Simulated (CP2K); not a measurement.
# InPH6 (SMILES [PH3+][InH3-]): PM6, part 2 of 2

CP2K 2026.2. Earlier steps stand in the parts before.

**3. The distorted shape at the same level**

molecule.inp reads:

```
&global
   project_name molecule
   run_type ENERGY
   print_level MEDIUM
&end global

&force_eval
   method QS
   &dft
      charge 0
      multiplicity 1
      &qs
         method PM6
         eps_default 1.0E-10
         &se
            &coulomb
               cutoff [angstrom] 50
               rc_range [angstrom] 0
            &end coulomb
            &exchange
               cutoff [angstrom] 50
               rc_range [angstrom] 0
            &end exchange
         &end se
      &end qs
      # no periodic images
      &poisson
         periodic NONE
         poisson_solver ANALYTIC
      &end poisson
      &scf
         scf_guess ATOMIC
         eps_scf 1.0E-06
         max_scf 80
         added_mos 2
         &diagonalization
            algorithm STANDARD
         &end diagonalization
         &mixing
            method DIRECT_P_MIXING
            alpha 0.4
         &end mixing
      &end scf
      &print
         &moments
            periodic F
            reference COM
            max_moment 1
         &end moments
         &mo ON
            energies T
            occupation_numbers T
            ndigits 6
            &each
               qs_scf 0
            &end each
            add_last NUMERIC
         &end mo
         &hirshfeld OFF
         &end hirshfeld
      &end print
   &end dft
   &subsys
      # vacuum box
      &cell
         abc [angstrom] 20.4 19.8 20.2
         periodic NONE
      &end cell
      &coord
         UNIT bohr
         P     -0.6349385     1.6385173    -2.2981035
         In     2.0395909     1.3314368     2.2172081
         H     -3.2884920     1.3743336    -2.2890328
         H     -0.1163977    -0.0968182    -4.2549149
         H     -0.5092717     3.8644257    -3.7611295
         H      0.5302666     3.8649926     3.6328019
         H      4.9764142     1.7861049     0.8492354
         H      0.5809018    -3.2291640     3.2915250
      &end coord
      &topology
         &center_coordinates
         &end center_coordinates
      &end topology
   &end subsys
&end force_eval
```

On the command line:

```console
$ OMP_NUM_THREADS=1 cp2k.psmp -i molecule.inp > molecule.out 2>&1
```

The program printed:

```text
CP2K| version string:                                       CP2K version 2026.2
 CP2K| Input file name                                              molecule.inp

 GLOBAL| Basis set file name                                           BASIS_SET
 GLOBAL| Potential file name                                           POTENTIAL
 GLOBAL| Coordinate file name                                      __STD_INPUT__
 GLOBAL| Method name                                                        CP2K
 GLOBAL| Project name                                                   molecule
 GLOBAL| Run type                                                         ENERGY
 GLOBAL| FFT library                                                       FFTW3
 GLOBAL| Diagonalization library                                       ScaLAPACK
 GLOBAL| Global print level                                               MEDIUM
 GLOBAL| Total number of message passing processes                             1
 GLOBAL| Number of threads for this process                                    1
 GLOBAL| CPU model name           Intel(R) Xeon(R) Platinum 8259CL CPU @ 2.50GHz

 CELL| Volume [angstrom^3]:                                          8159.184000
 CELL| Vector a [angstrom]:      20.400     0.000     0.000   |a| =    20.400000
 CELL| Vector b [angstrom]:       0.000    19.800     0.000   |b| =    19.800000
 CELL| Vector c [angstrom]:       0.000     0.000    20.200   |c| =    20.200000
 CELL| Angle (b,c), alpha [degree]:                                    90.000000
 CELL| Angle (a,c), beta  [degree]:                                    90.000000
 CELL| Angle (a,b), gamma [degree]:                                    90.000000
 CELL| Numerically orthorhombic:                                             YES
 CELL| Periodicity                                                          NONE

 GENERATE|  Preliminary Number of Bonds generated:                             0
 GENERATE|  Achieved consistency in connectivity generation.

                                   2008 - 2015

 SEMIEMPIRICAL|                             Coulomb Integral cutoff/taper values
 SEMIEMPIRICAL| Cutoff [a.u.]                                             94.486
 SEMIEMPIRICAL| Taper  [a.u.]                                             94.486
 SEMIEMPIRICAL| Range  [a.u.]                                              0.000

 SEMIEMPIRICAL|                            Exchange Integral cutoff/taper values
 SEMIEMPIRICAL| Cutoff [a.u.]                                             94.486
 SEMIEMPIRICAL| Taper  [a.u.]                                             94.486
 SEMIEMPIRICAL| Range  [a.u.]                                              0.000

 ATOMIC KIND INFORMATION

  1. Atomic kind: P                                     Number of atoms:       1

     Orbital Basis Set                                         Phosphorus_STO-6G

       Number of orbital shell sets:                                           3
       Number of orbital shells:                                               3
       Number of primitive Cartesian functions:                               18
       Number of Cartesian basis functions:                                   10
       Number of spherical basis functions:                                    9
       Norm type:                                                              2

     AE Potential information for                                     Phosphorus
       Gaussian exponent of the core charge distribution:               1.779993
       Electronic configuration (s p d ...):                       2   3   0   0

  2. Atomic kind: In                                    Number of atoms:       1

     Orbital Basis Set                                             Indium_STO-6G

       Number of orbital shell sets:                                           2
       Number of orbital shells:                                               2
       Number of primitive Cartesian functions:                               12
       Number of Cartesian basis functions:                                    4
       Number of spherical basis functions:                                    4
       Norm type:                                                              2

     AE Potential information for                                         Indium
       Gaussian exponent of the core charge distribution:               0.964506
       Electronic configuration (s p d ...):                       2   1   0   0

  3. Atomic kind: H                                     Number of atoms:       6

     Orbital Basis Set                                           Hydrogen_STO-6G

       Number of orbital shell sets:                                           1
       Number of orbital shells:                                               1
       Number of primitive Cartesian functions:                                6
       Number of Cartesian basis functions:                                    1
       Number of spherical basis functions:                                    1
       Norm type:                                                              2

     AE Potential information for                                       Hydrogen
       Gaussian exponent of the core charge distribution:              12.500000
       Electronic configuration (s p d ...):                       1   0   0   0

 MOLECULE KIND INFORMATION

 All atoms are their own molecule, skipping detailed information

 TOTAL NUMBERS AND MAXIMUM NUMBERS

  Total number of            - Atomic kinds:                                   3
                             - Atoms:                                          8
                             - Shell sets:                                    11
                             - Shells:                                        11
                             - Primitive Cartesian functions:                 66
                             - Cartesian basis functions:                     20
                             - Spherical basis functions:                     19

  Maximum angular momentum of the orbital basis functions:                     2

 MODULE QUICKSTEP: ATOMIC COORDINATES IN ANGSTROM

   Atom Kind Element         X             Y             Z       Z(eff)     Mass
      1    1 P    15      9.417400     10.598833      9.048500   5.0000  30.9738
      2    2 In   49     10.832700     10.436333     11.437900   3.0000 114.8180
      3    3 H     1      8.013200     10.459033      9.053300   1.0000   1.0079
      4    3 H     1      9.691800      9.680533      8.013000   1.0000   1.0079
      5    3 H     1      9.483900     11.776733      8.274300   1.0000   1.0079
      6    3 H     1     10.034000     11.777033     12.187000   1.0000   1.0079
      7    3 H     1     12.386800     10.676933     10.714000   1.0000   1.0079
      8    3 H     1     10.060795      8.022967     12.006404   1.0000   1.0079

 SCF PARAMETERS         Density guess:                                    ATOMIC
                        --------------------------------------------------------
                        max_scf:                                              80
                        max_scf_history:                                       0
                        max_diis:                                              4
                        --------------------------------------------------------
                        eps_scf:                                        1.00E-06
                        eps_scf_history:                                0.00E+00
                        eps_diis:                                       1.00E-01
                        eps_eigval:                                     1.00E-05
                        --------------------------------------------------------
                        level_shift [a.u.]:                             0.000000
                        added MOs                                         2    0
                        --------------------------------------------------------
                        Mixing method:                           DIRECT_P_MIXING
                        --------------------------------------------------------
                        No outer SCF

 PW_GRID| Information for grid number                                          1
 PW_GRID| Cutoff [a.u.]                                                      1.0
 PW_GRID| spherical cutoff:                                                   NO
 PW_GRID|   Bounds   1             -9       8                Points:          18
 PW_GRID|   Bounds   2             -9       8                Points:          18
 PW_GRID|   Bounds   3             -9       8                Points:          18
 PW_GRID| Volume element (a.u.^3)   9.441         Volume (a.u.^3)     55060.9036
 PW_GRID| Grid span                                                    FULLSPACE

 POISSON| Solver                                                        ANALYTIC
 POISSON| Periodicity                                                       NONE

 Extrapolation method: initial_guess

 Number of electrons:                                                         14
 Number of occupied orbitals:                                                  7
 Number of molecular orbitals:                                                 9

 Number of orbital functions:                                                 19
 Number of independent orbital functions:                                     19

 SCF WAVEFUNCTION OPTIMIZATION

  Step     Update method      Time    Convergence         Total energy    Change
  ------------------------------------------------------------------------------
     1 P_Mix/Diag. 0.40E+00    0.0     0.89209253        -6.9134130463 -6.91E+00
     2 P_Mix/Diag. 0.40E+00    0.0     0.54168357        -7.9171424503 -1.00E+00
     3 P_Mix/Diag. 0.40E+00    0.0     0.32801146        -8.6802761877 -7.63E-01
     4 P_Mix/Diag. 0.40E+00    0.0     0.19829180        -9.1992167911 -5.19E-01
     5 P_Mix/Diag. 0.40E+00    0.0     0.11979750        -9.5337652809 -3.35E-01
     6 P_Mix/Diag. 0.40E+00    0.0     0.07238159        -9.7434294762 -2.10E-01
     7 DIIS/Diag.  0.42E-02    0.0     0.08156043        -9.8727601432 -1.29E-01
     8 DIIS/Diag.  0.74E-03    0.0     0.00173341       -10.0734355044 -2.01E-01
     9 DIIS/Diag.  0.79E-03    0.0     0.02833533       -10.0734326376  2.87E-06
    10 DIIS/Diag.  0.35E-02    0.0     0.02362494       -10.0732465866  1.86E-04
    11 DIIS/Diag.  0.15E-03    0.0     0.00080697       -10.0734396579 -1.93E-04
    12 DIIS/Diag.  0.36E-04    0.0     0.00012871       -10.0734399514 -2.94E-07
    13 DIIS/Diag.  0.17E-04    0.0     0.00007520       -10.0734399621 -1.06E-08
    14 DIIS/Diag.  0.20E-05    0.0     0.00000651       -10.0734399648 -2.70E-09
    15 DIIS/Diag.  0.13E-05    0.0     0.00000471       -10.0734399648 -6.16E-11
    16 DIIS/Diag.  0.65E-06    0.0     0.00000164       -10.0734399648 -1.66E-11
    17 DIIS/Diag.  0.46E-06    0.0     0.00000218       -10.0734399648 -3.11E-12
    18 DIIS/Diag.  0.21E-06    0.0     0.00000051       -10.0734399649 -2.54E-12

  *** SCF run converged in    18 steps ***

  Core-core repulsion energy [eV]:                            409.52732118099368
  Core Hamiltonian energy [eV]:                              -411.00125683675117
  Two-electron integral energy [eV]:                         -545.27661196755218
  Electronic energy [eV]:                                    -683.63956282052732

  Total energy [eV]:                                         -274.11224163953358

  Atomic reference energy [eV]:                               279.10441722478043
  Heat of formation [kcal/mol]:                               115.12231298994257

 MO| EIGENVALUES AND OCCUPATION NUMBERS
 MO|
 MO|  Index      Eigenvalue [a.u.]        Eigenvalue [eV]             Occupation
 MO|      1              -0.845338             -23.002804               2.000000
 MO|      2              -0.559307             -15.219523               2.000000
 MO|      3              -0.559086             -15.213514               2.000000
 MO|      4              -0.499460             -13.591000               2.000000
 MO|      5              -0.392886             -10.690961               2.000000
 MO|      6              -0.389505             -10.598965               2.000000
 MO|      7              -0.270082              -7.349296               2.000000
 MO|      8               0.047372               1.289067               0.000000
 MO|      9               0.113807               3.096855               0.000000
 MO| Sum:                                                              14.000000
 MO| E(Fermi):           -0.270082 a.u.         -7.349296 eV
 MO| Band gap:            0.317454 a.u.          8.638363 eV

 POPULATION ANALYSIS

  # Atom   Element   Kind        Atomic population                    Net charge
       1      P         1                 4.939168                      0.060832
       2      In        2                 3.005245                     -0.005245
       3      H         3                 0.966074                      0.033926
       4      H         3                 0.966149                      0.033851
       5      H         3                 0.968268                      0.031732
       6      H         3                 1.038078                     -0.038078
       7      H         3                 1.038233                     -0.038233
       8      H         3                 1.078785                     -0.078785
 # Total charge                          14.000000                      0.000000

 SE_DIPOLE| Dipole type                                             non-periodic
 SE_DIPOLE| Moment [a.u.]           0.79285241      -0.37517839       1.55357872
 SE_DIPOLE| Moment [Debye]          2.01522962      -0.95360825       3.94880285
 SE_DIPOLE| Derivative [a.u.]       0.00000000       0.00000000       0.00000000

 ENERGY| Total FORCE_EVAL ( QS ) energy [hartree]            -10.073439964850929

 MEMORY| Estimated peak process memory [MiB]                                 258

 -------------------------------------------------------------------------------
 ----                             MULTIGRID INFO                            ----
 -------------------------------------------------------------------------------
 total grid count     :          1332              cutoff [a.u.]            1.00

 -------------------------------------------------------------------------------
 -                                                                             -
 -                                T I M I N G                                  -
 -                                                                             -
 -------------------------------------------------------------------------------
 SUBROUTINE                       CALLS  ASD         SELF TIME        TOTAL TIME
                                MAXIMUM       AVERAGE  MAXIMUM  AVERAGE  MAXIMUM
 CP2K                                 1  1.0    0.007    0.007    0.102    0.102
 qs_energies                          1  2.0    0.000    0.000    0.083    0.083
 scf_env_do_scf                       1  3.0    0.000    0.000    0.080    0.080
 scf_env_do_scf_inner_loop           18  4.0    0.002    0.002    0.080    0.080
 qs_scf_new_mos                      18  5.0    0.001    0.001    0.060    0.060
 calculate_dm_sparse                 18  6.0    0.000    0.000    0.034    0.034
 cp_dbcsr_plus_fm_fm_t               18  7.0    0.001    0.001    0.034    0.034
 dbcsr_multiply_generic              18  8.0    0.001    0.001    0.024    0.024
 qs_ks_update_qs_env                 18  5.0    0.000    0.000    0.014    0.014
 rebuild_ks_matrix                   18  6.0    0.000    0.000    0.013    0.013
 make_m2s                            36  9.0    0.001    0.001    0.013    0.013
 build_se_fock_matrix                18  7.0    0.001    0.001    0.013    0.013
 dbcsr_complete_redistribute         54  8.3    0.004    0.004    0.011    0.011
 copy_dbcsr_to_fm                    18  6.0    0.000    0.000    0.010    0.010
 eigensolver_simple                  18  6.0    0.001    0.001    0.009    0.009
 -------------------------------------------------------------------------------

 -------------------------------------------------------------------------------
```

Run time: 1.3 s. Hardware: 1 thread of Intel Xeon Platinum 8259CL at 2.50GHz (Skylake/Cascade Lake), shared host; peak memory 0.25 GiB.

**4. Summary of results**

The summary covers parts 1 to 2.

Level: PM6.

| quantity | value |
| --- | --- |
| first shape: total energy | -10.16678 Eh |
| first shape: dipole moment | 4.36 D |
| first shape: HOMO energy | -10.49 eV |
| first shape: LUMO energy | 3.14 eV |
| first shape: HOMO–LUMO gap | 13.63 eV |
| first shape: heat of formation | 56.6 kcal/mol |
| distorted shape: total energy | -10.07344 Eh |
| distorted shape: dipole moment | 4.53 D |
| distorted shape: HOMO energy | -7.35 eV |
| distorted shape: LUMO energy | 1.29 eV |
| distorted shape: HOMO–LUMO gap | 8.64 eV |
| distorted shape: heat of formation | 115.1 kcal/mol |
| energy change with the In2–H8 bond stretched from 1.731 to 2.597 Å | 2.540 eV |

**Reading.** One bond (distorted shape) is far stretched, which a spin-restricted single reference describes badly. With the In2–H8 bond stretched from 1.731 to 2.597 Å the energy rises by 2.54 eV (245 kJ/mol). The first shape isn't relaxed at this level, so the change isn't measured from a minimum. A restricted reference can't describe the breaking bond well at this length.
